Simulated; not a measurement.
# BH3O (built from SMILES BO): search for a transition state

Aim: find the saddle point of a 1,2-elimination that is to form H2–H4 and break B1–H2, O3–H4, prove it by its vibrations, and relax downhill on both sides to see what it joins.

Computed with an electronic-structure code, Gaussian basis. Level: PBE0-D4, def2-SVP first, then def2-TZVP.

115 further runs of the same task are left out: 1 that didn't finish, 114 set aside as unsound or not needed.

**1. Starting geometry**

The guess: 5 atoms, charge 0, spin multiplicity 1.

Atoms are counted from 1 here; the program's logs count them from 0.

Bond lengths: B1–O3 1.268 Å, B1–H4 1.254 Å, B1–H5 1.166 Å. Angles: O3–B1–H4 61.4°, O3–B1–H5 139.9°, H4–B1–H5 158.7°.

Coordinates:

```xyz
5

B     0.0481    0.2286   -0.3133
H     0.1857    0.0487    1.1870
O    -0.4428   -0.8868   -0.6624
H    -0.1740   -0.6323    0.5709
H     0.3830    1.2418   -0.7822
```

Distances that are to change: H2–H4 0.99 Å, B1–H2 1.52 Å, O3–H4 1.29 Å.

**2. Relaxing the guess with the reacting distances held**

Contents of hold/in.yaml:

```yaml
crystal:
  periodic: [false, false, false]
  atoms:
    - {symbol: B, position_ang: [0.048100, 0.228600, -0.313300]}
    - {symbol: H, position_ang: [0.185700, 0.048700, 1.187000]}
    - {symbol: O, position_ang: [-0.442800, -0.886800, -0.662400]}
    - {symbol: H, position_ang: [-0.174000, -0.632300, 0.570900]}
    - {symbol: H, position_ang: [0.383000, 1.241800, -0.782200]}
basis:
  gaussian: {orbitals: def2-SVP}
hamiltonian: {xc: pbe0, dispersion: d4}
relax: {f_tol: 0.08, max_steps: 120, escape_saddle: false, constraints: [{distance: [1, 3]}, {distance: [0, 1]}, {distance: [2, 3]}]}
```

On the command line:

```console
$ dft run in.yaml --threads 2 --pin off --events-out ev --progress --plain --max-ram 4352MiB
```

The runs that follow: Force constants to start from; Saddle search in the small basis; Saddle search in triple zeta; Vibrations at the point found; Relaxing after a step of 0.30 Å one way along the mode; Relaxing after a step of 0.30 Å the other way along the mode.

Q: Predict the outcome of this session. Wanted: imaginary mode; barrier from the start side; barrier from the end side; energy of the step; pairs that change; zero-point energy at the saddle.

As calculated:

| quantity | value |
| --- | --- |
| imaginary mode | 1722i cm⁻¹ |
| barrier from the start side | 58.0 kcal/mol |
| barrier from the end side | 40.0 kcal/mol |
| energy of the step | +18.0 kcal/mol |
| pairs that change | H2–H4 formed, B1–H2 broken, O3–H4 broken |
| zero-point energy at the saddle | 0.771 eV |

The point has a single imaginary mode (1722i cm⁻¹), as a transition state must. It joins the planned start and end. At PBE0-D4/def2-TZVP the electronic barrier is 58.0 kcal/mol, about 98 kT at 298 K, and the step runs 18.0 kcal/mol uphill. The barrier is thin enough for tunnelling; the leading (Wigner) term alone is a factor of 3.9 at 298 K. Lower complexes than these ends may exist.

Cost: 122 of the runs behind this (inputs of 2 to 5 atoms) took 0.05 to 34 s of wall time each (median 0.55 s), on 2 threads of Arm Neoverse V2. Of these: PBE0-D4/def2-SVP (5 runs, 5 atoms), 0.25 to 7 s each; PBE0-D4/def2-TZVP relaxation (2 runs, 2 to 3 atoms), 0.15 to 0.95 s each; PBE0-D4/def2-TZVP vibrational analysis (5 runs, 2 to 5 atoms), 0.2 to 12 s each; PBE0-D4/def2-TZVP (2 runs, 5 atoms), 6.5 to 34 s each. This isn't a like-for-like benchmark. The hosts were shared, and the program was a development build.
